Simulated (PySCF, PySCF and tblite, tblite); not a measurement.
**salicylaldehyde (C7H6O2): conformers and averaged spectra**

Aim: find the conformers of salicylaldehyde (C7H6O2) (`O=Cc1ccccc1O`), weigh them, and average their properties.

Computed with tblite 0.8.0 (tight binding) and PySCF 2.14.0 (DFT, with response routines of our own); each step states its level. Atoms count from 0 throughout.

## 1. The starting structure

15 atoms, charge 0, multiplicity 1; geometry from: MMFF94s geometry.

Bonds of the start (Å): C1–C2 1.46, C1–H9 1.10, C2–C3 1.40, C2–C7 1.41, C3–C4 1.40, C3–H10 1.09, C4–C5 1.39, C4–H11 1.09, C5–C6 1.40, C5–H12 1.09, C6–C7 1.40, C6–H13 1.08, C7–O8 1.36, O0–C1 1.23, O8–H14 0.97.

## 2. GFN2-xTB relaxation, conformer 1

Job settings and geometry (Å):

```
{"job": {"xc": "GFN2-xTB", "basis": "xTB", "kind": "relax"}, "charge": 0, "multiplicity": 1}
O      2.939400     0.641400     0.044000
C      2.195500    -0.277400    -0.304000
C      0.746600    -0.192700    -0.136900
C     -0.052500    -1.264800    -0.550500
C     -1.441200    -1.206500    -0.397100
C     -2.041100    -0.062000     0.128500
C     -1.247100     1.021900     0.527900
C      0.142200     0.959500     0.400400
O      0.852200     2.045400     0.809600
H      2.601600    -1.214100    -0.719800
H      0.394100    -2.171000    -0.962400
H     -2.064100    -2.045900    -0.712900
H     -3.122200    -0.008000     0.247900
H     -1.706200     1.908700     0.946100
H      1.798400     1.873500     0.657300
```

Run with:

```
$ OMP_NUM_THREADS=1 python ens_run.py task.json out
```

This one command runs the whole study; its stages follow in the order run.

Standard output:

```text
step      E/eV     max force
  0    -711.65547    1.390
  1    -711.70226    1.234
  2    -711.72317    0.401
  3    -711.73223    0.236
  4    -711.73703    0.147
  5    -711.73832    0.120
  6    -711.73953    0.110
  7    -711.74078    0.108
  8    -711.74168    0.071
  9    -711.74216    0.048
 10    -711.74245    0.059
 11    -711.74272    0.063
 12    -711.74298    0.038
 13    -711.74298    0.038
 14    -711.74307    0.027
 15    -711.74313    0.022
 16    -711.74315    0.014
 17    -711.74318    0.017
 18    -711.74320    0.012
 19    -711.74321    0.010
 20    -711.74323    0.010
 21    -711.74324    0.010
 22    -711.74324    0.008
 23    -711.74324    0.006
 24    -711.74325    0.007
 25    -711.74325    0.005
 26    -711.74325    0.002
```

Relaxing gained 0.088 eV and moved the atoms by 0.03 Å on average (rms).

## 3. Shieldings, conformer 1: KT3/pcSseg-1 in dimethylsulfoxide

Job settings and geometry (Å):

```
{"job": {"xc": "KT3", "basis": "pcSseg-1", "solvent": "dimethylsulfoxide", "kind": "nmr", "pop": true}, "charge": 0, "multiplicity": 1}
O      2.955206     0.630644     0.035461
C      2.177572    -0.253404    -0.281684
C      0.739238    -0.187072    -0.140604
C     -0.066750    -1.262358    -0.537191
C     -1.433042    -1.204032    -0.403515
C     -2.024211    -0.060828     0.132266
C     -1.257230     1.010834     0.529448
C      0.134815     0.970026     0.402098
O      0.850235     2.022348     0.796164
H      2.556312    -1.196521    -0.714105
H      0.408705    -2.140151    -0.950813
H     -2.047933    -2.035730    -0.710193
H     -3.097850    -0.014697     0.237561
H     -1.704426     1.900036     0.944763
H      1.804944     1.828896     0.638432
```

Standard output:

```text
coarse grid: 13496 points
cycle   1  E = -426.9388465513  dE =  1.559e+00  |g| = 1.033e+00  |ddm| = 4.043e+00
cycle   2  E = -426.1862471532  dE =  7.526e-01  |g| = 2.131e+00  |ddm| = 3.571e+00
cycle   3  E = -427.1059264724  dE = -9.197e-01  |g| = 3.965e-01  |ddm| = 3.032e+00
cycle   4  E = -427.1413628713  dE = -3.544e-02  |g| = 1.165e-01  |ddm| = 4.931e-01
cycle   5  E = -427.1432392375  dE = -1.876e-03  |g| = 6.335e-02  |ddm| = 1.426e-01
cycle   6  E = -427.1441001774  dE = -8.609e-04  |g| = 1.514e-02  |ddm| = 7.380e-02
cycle   7  E = -427.1441461532  dE = -4.598e-05  |g| = 4.791e-03  |ddm| = 1.560e-02
cycle   8  E = -427.1441511848  dE = -5.032e-06  |g| = 1.441e-03  |ddm| = 5.708e-03
final grid: 133104 points
cycle   9  E = -427.2082522762  dE = -2.236e-04  |g| = 2.051e-02  |ddm| = 1.231e-01
cycle  10  E = -427.2079129472  dE =  3.393e-04  |g| = 4.652e-02  |ddm| = 6.065e-02
cycle  11  E = -427.2083201519  dE = -4.072e-04  |g| = 5.897e-03  |ddm| = 4.549e-02
cycle  12  E = -427.2083273802  dE = -7.228e-06  |g| = 1.446e-03  |ddm| = 5.902e-03
cycle  13  E = -427.2083277849  dE = -4.047e-07  |g| = 3.756e-04  |ddm| = 1.569e-03
cycle  14  E = -427.2083278181  dE = -3.328e-08  |g| = 9.923e-05  |ddm| = 4.657e-04
cycle  15  E = -427.2083278202  dE = -2.088e-09  |g| = 3.872e-05  |ddm| = 1.168e-04
cycle  16  E = -427.2083278206  dE = -3.735e-10  |g| = 1.170e-05  |ddm| = 4.954e-05
converged SCF energy = -427.2083278206

GIAO shielding tensors (ppm)
atom      isotropic    diamagn.    paramagn.     s11        s22        s33       span
  0 O     -163.814     403.463    -567.277   -569.461   -262.068    340.088    909.549
  1 C       -2.232     244.032    -246.263    -71.156    -16.491     80.952    152.108
  2 C       70.451     266.312    -195.861     10.238     31.912    169.203    158.966
  3 C       56.354     249.820    -193.466    -35.087     33.403    170.747    205.833
  4 C       70.356     252.541    -182.186    -22.694     58.836    174.925    197.618
  5 C       53.760     252.178    -198.418    -47.150     36.393    172.038    219.187
  6 C       72.770     252.479    -179.710     -4.066     61.190    161.184    165.250
  7 C       26.154     250.245    -224.090    -36.270      3.313    111.420    147.691
  8 O      193.290     391.062    -197.772     90.549    198.057    291.264    200.715
  9 H       21.914      28.453      -6.538     18.603     22.584     24.556      5.953
 10 H       24.193      32.657      -8.465     21.806     24.336     26.436      4.630
 11 H       24.608      30.708      -6.100     21.562     25.644     26.618      5.056
 12 H       24.041      30.147      -6.106     21.139     24.400     26.584      5.445
 13 H       24.719      30.556      -5.838     21.625     24.990     27.541      5.915
 14 H       19.818      32.910     -13.092      6.758     19.556     33.140     26.382
```

Wall time 26 s (1 thread of Arm Neoverse V2, shared host); peak memory 0.82 GiB.

Key values: HOMO -5.87 eV, LUMO -2.72 eV; dipole 3.68 D.

Orbitals, density, ELF and potential are computed afterwards from the orbital file.

Frontier orbitals at KT3/pcSseg-1, with the share of their density that lies nearest to each atom:

```tsv
orbital	energy (eV)	lies on
HOMO	-5.87	C4 21 %; O8 20 %; C6, C7 about 14 % each
LUMO	-2.72	C1 25 %; O0 19 %; C5 13 %
```

ELF in a plane through or near 15 of the atoms.

Values, 10 rows by 14 columns:
```
0.00 0.00 0.00 0.00 0.00 0.00 0.00 0.00 0.00 0.00 0.00 0.00 0.00 0.00
0.00 0.00 0.00 0.00 0.00 0.02 0.01 0.00 0.02 0.01 0.00 0.00 0.00 0.00
0.00 0.00 0.00 0.00 0.06 0.74 0.70 0.02 0.98 0.99 0.03 0.00 0.00 0.00
0.00 0.00 0.01 0.03 0.88 0.43 0.73 0.30 0.84 0.77 0.01 0.04 0.00 0.00
0.00 0.02 0.57 0.88 0.48 0.06 0.46 0.52 0.57 0.48 0.98 1.00 0.44 0.00
0.00 0.11 0.84 0.81 0.45 0.91 0.60 0.50 0.28 0.90 0.44 0.49 0.03 0.00
0.00 0.00 0.02 0.18 0.98 0.36 0.58 0.62 0.90 0.47 0.89 0.05 0.00 0.00
0.00 0.00 0.01 0.91 1.00 0.12 0.97 1.00 0.15 0.90 0.99 0.28 0.00 0.00
0.00 0.00 0.00 0.00 0.02 0.00 0.77 0.92 0.02 0.01 0.03 0.00 0.00 0.00
0.00 0.00 0.00 0.00 0.00 0.00 0.00 0.00 0.00 0.00 0.00 0.00 0.00 0.00
```
The map spans 11.3 Å across and 10.0 Å up, centred on the molecule. Atoms in the plane (x, y in Å): O0 (-3.0, 0.1), C1 (-2.1, -0.7), C2 (-0.7, -0.3), C3 (0.3, -1.3), C4 (1.6, -1.0), C5 (2.0, 0.3), C6 (1.1, 1.3), C7 (-0.3, 1.0), O8 (-1.2, 2.0), H9 (-2.3, -1.8), H10 (0.0, -2.4), H11 (2.4, -1.8), H12 (3.1, 0.6), H13 (1.4, 2.4), H14 (-2.1, 1.6).

log10 of the density (e/Å³) in the same plane.

Values, 10 rows by 14 columns:
```
-4.0 -4.0 -4.0 -4.0 -4.0 -4.0 -4.0 -4.0 -4.0 -4.0 -4.0 -4.0 -4.0 -4.0
-4.0 -4.0 -4.0 -4.0 -3.4 -2.6 -2.7 -3.1 -2.7 -2.9 -3.6 -4.0 -4.0 -4.0
-4.0 -4.0 -4.0 -3.1 -1.6 -0.5 -0.8 -1.6 -0.8 -1.1 -2.4 -3.8 -4.0 -4.0
-4.0 -4.0 -2.6 -1.7 -0.3  0.8  0.3 -0.4  0.2 -0.3 -1.7 -2.3 -3.2 -4.0
-4.0 -2.4 -0.8  0.2 -0.3 -0.7  0.4  0.2  0.1  0.3  0.2 -0.8 -2.1 -3.7
-4.0 -2.2 -0.6  0.6  0.4  0.2  2.0 -0.2 -0.3  0.3 -0.4 -1.4 -2.5 -4.0
-4.0 -3.3 -1.9 -0.9  0.3 -0.4 -0.1  1.4  0.3  0.4 -0.5 -2.0 -3.3 -4.0
-4.0 -4.0 -2.8 -1.5 -0.7 -1.3 -0.4  0.3 -0.9 -0.7 -0.9 -2.2 -3.5 -4.0
-4.0 -4.0 -3.8 -3.1 -2.6 -2.6 -1.7 -1.5 -2.3 -2.6 -2.7 -3.4 -4.0 -4.0
-4.0 -4.0 -4.0 -4.0 -4.0 -4.0 -3.5 -3.5 -3.9 -4.0 -4.0 -4.0 -4.0 -4.0
```
The map spans 11.3 Å across and 10.0 Å up, centred on the molecule. Atoms in the plane (x, y in Å): O0 (-3.0, 0.1), C1 (-2.1, -0.7), C2 (-0.7, -0.3), C3 (0.3, -1.3), C4 (1.6, -1.0), C5 (2.0, 0.3), C6 (1.1, 1.3), C7 (-0.3, 1.0), O8 (-1.2, 2.0), H9 (-2.3, -1.8), H10 (0.0, -2.4), H11 (2.4, -1.8), H12 (3.1, 0.6), H13 (1.4, 2.4), H14 (-2.1, 1.6).

On the surface of density 0.002 e/bohr³ the electrostatic potential runs from -1.49 V near O0 to 1.39 V near H10.

## 4. Single-point energy, conformer 1: PBE0/def2-SVP in dimethylsulfoxide

The job, as its differences from that of step 3:

```diff
@@ -1,2 +1,2 @@
-{"job": {"xc": "KT3", "basis": "pcSseg-1", "solvent": "dimethylsulfoxide", "kind": "nmr", "pop": true}, "charge": 0, "multiplicity": 1}
+{"job": {"xc": "PBE0", "basis": "def2-SVP", "solvent": "dimethylsulfoxide", "kind": "sp"}, "charge": 0, "multiplicity": 1}
 O      2.955206     0.630644     0.035461
```

Standard output:

```text
coarse grid: 13496 points
cycle   1  E = -419.8258288345  dE =  1.723e+00  |g| = 8.424e-01  |ddm| = 4.863e+00
cycle   2  E = -419.5576831732  dE =  2.681e-01  |g| = 1.444e+00  |ddm| = 2.315e+00
cycle   3  E = -419.9582928497  dE = -4.006e-01  |g| = 1.795e-01  |ddm| = 1.692e+00
cycle   4  E = -419.9649192500  dE = -6.626e-03  |g| = 5.980e-02  |ddm| = 2.319e-01
cycle   5  E = -419.9655226720  dE = -6.034e-04  |g| = 1.989e-02  |ddm| = 6.241e-02
cycle   6  E = -419.9656085701  dE = -8.590e-05  |g| = 4.684e-03  |ddm| = 2.270e-02
cycle   7  E = -419.9656129579  dE = -4.388e-06  |g| = 1.231e-03  |ddm| = 5.145e-03
final grid: 133104 points
cycle   8  E = -420.0361532749  dE = -1.620e-05  |g| = 1.270e-02  |ddm| = 4.547e-02
cycle   9  E = -420.0360842011  dE =  6.907e-05  |g| = 2.268e-02  |ddm| = 3.479e-02
cycle  10  E = -420.0361869738  dE = -1.028e-04  |g| = 1.706e-03  |ddm| = 2.271e-02
cycle  11  E = -420.0361876070  dE = -6.332e-07  |g| = 3.864e-04  |ddm| = 1.865e-03
cycle  12  E = -420.0361876354  dE = -2.834e-08  |g| = 1.007e-04  |ddm| = 4.362e-04
cycle  13  E = -420.0361876375  dE = -2.161e-09  |g| = 3.207e-05  |ddm| = 1.411e-04
cycle  14  E = -420.0361876378  dE = -2.234e-10  |g| = 8.810e-06  |ddm| = 4.603e-05
converged SCF energy = -420.0361876378
```

It took 9.7 s on 1 thread of Arm Neoverse V2, shared host; peak memory 0.73 GiB.

Key values: HOMO -6.79 eV, LUMO -1.83 eV; dipole 3.68 D.

## 5. Couplings, conformer 1: B3LYP/6-31G*+pcJ-1

The job, as its differences from that of step 4:

```diff
@@ -1,2 +1,2 @@
-{"job": {"xc": "PBE0", "basis": "def2-SVP", "solvent": "dimethylsulfoxide", "kind": "sp"}, "charge": 0, "multiplicity": 1}
+{"job": {"xc": "B3LYP", "basis": {"default": "6-31G*", "H": "pcJ-1"}, "nuclei": ["H", "F", "P", "Si", "B"], "kind": "j"}, "charge": 0, "multiplicity": 1}
 O      2.955206     0.630644     0.035461
```

Standard output:

```text
coarse grid: 13496 points
cycle   1  E = -420.7039166254  dE =  1.773e+00  |g| = 9.571e-01  |ddm| = 4.079e+00
cycle   2  E = -420.1695102424  dE =  5.344e-01  |g| = 1.886e+00  |ddm| = 2.620e+00
cycle   3  E = -420.8671144046  dE = -6.976e-01  |g| = 2.925e-01  |ddm| = 2.051e+00
cycle   4  E = -420.8861384047  dE = -1.902e-02  |g| = 9.199e-02  |ddm| = 3.601e-01
cycle   5  E = -420.8875826829  dE = -1.444e-03  |g| = 3.774e-02  |ddm| = 9.787e-02
cycle   6  E = -420.8879042648  dE = -3.216e-04  |g| = 8.670e-03  |ddm| = 4.151e-02
cycle   7  E = -420.8879205385  dE = -1.627e-05  |g| = 2.252e-03  |ddm| = 8.762e-03
cycle   8  E = -420.8879216721  dE = -1.134e-06  |g| = 6.280e-04  |ddm| = 2.461e-03
final grid: 133104 points
cycle   9  E = -420.8098831704  dE = -3.369e-05  |g| = 6.536e-03  |ddm| = 3.336e-02
cycle  10  E = -420.8098661694  dE =  1.700e-05  |g| = 1.098e-02  |ddm| = 1.584e-02
cycle  11  E = -420.8098930732  dE = -2.690e-05  |g| = 2.366e-03  |ddm| = 1.128e-02
cycle  12  E = -420.8098942266  dE = -1.153e-06  |g| = 2.996e-04  |ddm| = 2.285e-03
cycle  13  E = -420.8098942413  dE = -1.465e-08  |g| = 1.808e-04  |ddm| = 4.595e-04
cycle  14  E = -420.8098942493  dE = -8.076e-09  |g| = 4.334e-05  |ddm| = 2.049e-04
cycle  15  E = -420.8098942498  dE = -4.267e-10  |g| = 1.582e-05  |ddm| = 5.503e-05
converged SCF energy = -420.8098942498

Indirect spin-spin couplings (Hz)
  i      j    bonds     total        FC       PSO       DSO        SD
  9 H   10 H    4      0.543    -0.180    -1.277     1.999         -
  9 H   11 H    5     -0.261    -0.055     0.527    -0.732         -
  9 H   12 H    6     -0.377     0.008     0.754    -1.139         -
  9 H   14 H    5     -0.683    -0.022     0.835    -1.496         -
 10 H   11 H    3      8.819     9.043     0.157    -0.381         -
 10 H   12 H    4      0.747     1.392     1.198    -1.843         -
 10 H   13 H    5     -0.163     0.484     1.197    -1.845         -
 10 H   14 H    5     -0.333     0.063     0.738    -1.133         -
 11 H   12 H    3      8.204     8.382     0.228    -0.406         -
 11 H   13 H    4      0.262     0.911     1.187    -1.836         -
 11 H   14 H    6     -0.368     0.124     0.884    -1.376         -
 12 H   13 H    3      9.526     9.738     0.172    -0.383         -
 13 H   14 H    4     -0.718     0.074     1.667    -2.460         -
```

Wall time 24 s (1 thread of Arm Neoverse V2, shared host); peak memory 0.91 GiB.

This run: HOMO -6.39 eV, LUMO -1.85 eV; dipole 2.86 D.

(Continued in part 2 of 2.)
